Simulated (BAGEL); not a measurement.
# HF/STO-3G (density fitting with qzvpp-jkfit) run of C2H6ClSi− (SMILES C[Si-](C)Cl)

Aim: the vertical singlet–triplet gap of C2H6ClSi− at HF/STO-3G (density fitting with qzvpp-jkfit), from 2 runs. 

Program for the calculation: BAGEL 1.2.2.

6 further runs of the same task are left out: 4 that didn't finish, 2 set aside as unsound or not needed.

**1. The structure to begin with**

C2H6ClSi−: 10 atoms, total charge -1, spin state singlet. As SMILES, `C[Si-](C)Cl`. The shape is that of a GFN2-xTB optimisation.

Bond lengths: C1–Si2 1.930 Å, Si2–C3 1.929 Å, Si2–Cl4 2.316 Å, C1–H5 1.091 Å, C1–H6 1.095 Å, C1–H7 1.094 Å, C3–H8 1.094 Å, C3–H9 1.094 Å, C3–H10 1.091 Å. Some angles: C1–Si2–C3 99.7°, C1–Si2–Cl4 96.9°, C3–Si2–Cl4 96.9°, Si2–C1–H5 110.8°, Si2–C1–H6 109.6°, Si2–C1–H7 114.1°, Si2–C3–H8 109.7°, Si2–C3–H9 114.1°, Si2–C3–H10 110.8°, H5–C1–H6 106.9°.

**2. A single-point energy at HF/STO-3G (density fitting with qzvpp-jkfit)**

Contents of job.json:

```json
{ "bagel" : [

{
  "title" : "molecule",
  "basis" : "sto-3g",
  "df_basis" : "qzvpp-jkfit",
  "angstrom" : true,
  "geometry" : [
    { "atom" : "C", "xyz" : [      -0.216920,       1.322580,      -0.667060 ] },
    { "atom" : "Si", "xyz" : [      -1.064150,      -0.330910,      -0.145690 ] },
    { "atom" : "C", "xyz" : [       0.268570,      -1.006470,       1.074620 ] },
    { "atom" : "Cl", "xyz" : [      -0.410490,      -1.573230,      -1.987270 ] },
    { "atom" : "H", "xyz" : [      -0.728910,       1.767590,      -1.521530 ] },
    { "atom" : "H", "xyz" : [      -0.281060,       2.043460,       0.154040 ] },
    { "atom" : "H", "xyz" : [       0.838270,       1.218820,      -0.936650 ] },
    { "atom" : "H", "xyz" : [       0.231840,      -0.440230,       2.010450 ] },
    { "atom" : "H", "xyz" : [       1.292300,      -0.952350,       0.693280 ] },
    { "atom" : "H", "xyz" : [       0.070540,      -2.049240,       1.325810 ] }
  ]
},

{
  "title" : "hf",
  "charge" : -1
},

{
  "title" : "print",
  "file" : "orbitals.molden",
  "orbitals" : true
}

]}
```

Command:

```sh
BAGEL_NUM_THREADS=1 BAGEL job.json > job.out
```

Standard output:

```text
* using 1 threads per process

  ===============================================================
  ===============================================================

  *** Geometry ***

  { "atom" : "C", "xyz" : [     -0.409919,      2.499314,     -1.260561 ] },
  { "atom" : "Si", "xyz" : [     -2.010952,     -0.625329,     -0.275314 ] },
  { "atom" : "C", "xyz" : [      0.507524,     -1.901953,      2.030737 ] },
  { "atom" : "Cl", "xyz" : [     -0.775714,     -2.972974,     -3.755396 ] },
  { "atom" : "H", "xyz" : [     -1.377440,      3.340261,     -2.875275 ] },
  { "atom" : "H", "xyz" : [     -0.531126,      3.861580,      0.291093 ] },
  { "atom" : "H", "xyz" : [      1.584101,      2.303236,     -1.770012 ] },
  { "atom" : "H", "xyz" : [      0.438114,     -0.831914,      3.799200 ] },
  { "atom" : "H", "xyz" : [      2.442093,     -1.799681,      1.310109 ] },
  { "atom" : "H", "xyz" : [      0.133301,     -3.872502,      2.505418 ] },

  Number of auxiliary basis functions:      514

  Since a DF basis is specified, we compute 2- and 3-index integrals:
    o Being stored without compression. Storage requirement is 0.005 GB

  Number of basis functions:       34
  Number of electrons      :       49

    * METHOD: MOLECULE                             0.17

  *** RHF ***

  === Nuclear Repulsion ===
   199.6135865206

      * DIIS with orbital gradients will be used.

  === RHF iteration (sto-3g) ===
      0       -818.40717384          0.00654356           0.02
      1       -818.43525930          0.00171553           0.02
      2       -818.43760584          0.00039564           0.02
      3       -818.43772400          0.00010395           0.02
      4       -818.43773669          0.00002486           0.02
      5       -818.43773757          0.00000418           0.02
      6       -818.43773759          0.00000053           0.02
      7       -818.43773759          0.00000007           0.02
      8       -818.43773759          0.00000001           0.02
      9       -818.43773759          0.00000000           0.02
    * SCF iteration converged.

    * Permanent dipole moment:
           (   -0.146045,    -0.593783,    -0.753392) a.u.

    * METHOD: HF                                   0.30

    * METHOD: PRINT                                0.00

  ===============================================================
```

Wall time 0.62 s (1 thread of Arm Neoverse V2, shared host).

**3. The triplet at the same level**

Edit job.json of step 2 so:

```diff
@@ -22,4 +22,5 @@
 {
-  "title" : "hf",
-  "charge" : -1
+  "title" : "uhf",
+  "charge" : -1,
+  "nopen" : 2
 },
```

Command:

```sh
BAGEL_NUM_THREADS=1 BAGEL job.json > job.out
```

Standard output:

```text
* using 1 threads per process

  ===============================================================
  ===============================================================

  *** Geometry ***

  { "atom" : "C", "xyz" : [     -0.409919,      2.499314,     -1.260561 ] },
  { "atom" : "Si", "xyz" : [     -2.010952,     -0.625329,     -0.275314 ] },
  { "atom" : "C", "xyz" : [      0.507524,     -1.901953,      2.030737 ] },
  { "atom" : "Cl", "xyz" : [     -0.775714,     -2.972974,     -3.755396 ] },
  { "atom" : "H", "xyz" : [     -1.377440,      3.340261,     -2.875275 ] },
  { "atom" : "H", "xyz" : [     -0.531126,      3.861580,      0.291093 ] },
  { "atom" : "H", "xyz" : [      1.584101,      2.303236,     -1.770012 ] },
  { "atom" : "H", "xyz" : [      0.438114,     -0.831914,      3.799200 ] },
  { "atom" : "H", "xyz" : [      2.442093,     -1.799681,      1.310109 ] },
  { "atom" : "H", "xyz" : [      0.133301,     -3.872502,      2.505418 ] },

  Number of auxiliary basis functions:      514

  Since a DF basis is specified, we compute 2- and 3-index integrals:
    o Being stored without compression. Storage requirement is 0.005 GB

  Number of basis functions:       34
  Number of electrons      :       49

    * METHOD: MOLECULE                             0.17

  *** Open-shell HF ***

  === Nuclear Repulsion ===
   199.6135865206

      * DIIS with orbital gradients will be used.

  === UHF iteration (sto-3g) ===
      0       -818.21146180          0.01312844           0.05
      1       -818.25498832          0.00456782           0.05
      2       -818.26174758          0.00200875           0.05
      3       -818.26390492          0.00061520           0.05
      4       -818.26424438          0.00019444           0.05
      5       -818.26431287          0.00005061           0.05
      6       -818.26432893          0.00001870           0.05
      7       -818.26433176          0.00001111           0.05
      8       -818.26433303          0.00000140           0.05
      9       -818.26433305          0.00000055           0.05
     10       -818.26433306          0.00000025           0.05
     11       -818.26433306          0.00000007           0.05
     12       -818.26433306          0.00000002           0.05
     13       -818.26433306          0.00000001           0.05
    * SCF iteration converged.

    * S^2 (UHF) is 2.0043

    * Permanent dipole moment:
           (    0.594844,    -0.815189,    -1.255386) a.u.

    * METHOD: UHF                                  0.80

    * METHOD: PRINT                                0.00

  ===============================================================
```

Wall time 1.1 s (1 thread of Arm Neoverse V2, shared host).

**4. What came out**

Level: HF/STO-3G (density fitting with qzvpp-jkfit).

```
                                                      quantity          value
                                         singlet: total energy  -818.43774 Eh
                                          singlet: HOMO energy        1.10 eV
                                          singlet: LUMO energy       15.98 eV
singlet: HOMO–LUMO gap (to an unbound level, set by the basis)       14.89 eV
                                         triplet: total energy  -818.26433 Eh
                                                 triplet: ⟨S²⟩          2.004
              vertical energy of the triplet above the singlet       4.719 eV
```

At this shape the triplet lies 4.72 eV (455 kJ/mol) above the singlet. For an anion a state so high probably lies above electron detachment. In a minimal basis such a difference can be off by several eV, whatever the method. The HOMO (singlet) lies at positive energy, 1.10 eV: the electron is unbound at this level or held by a compact basis; values depend on the basis.
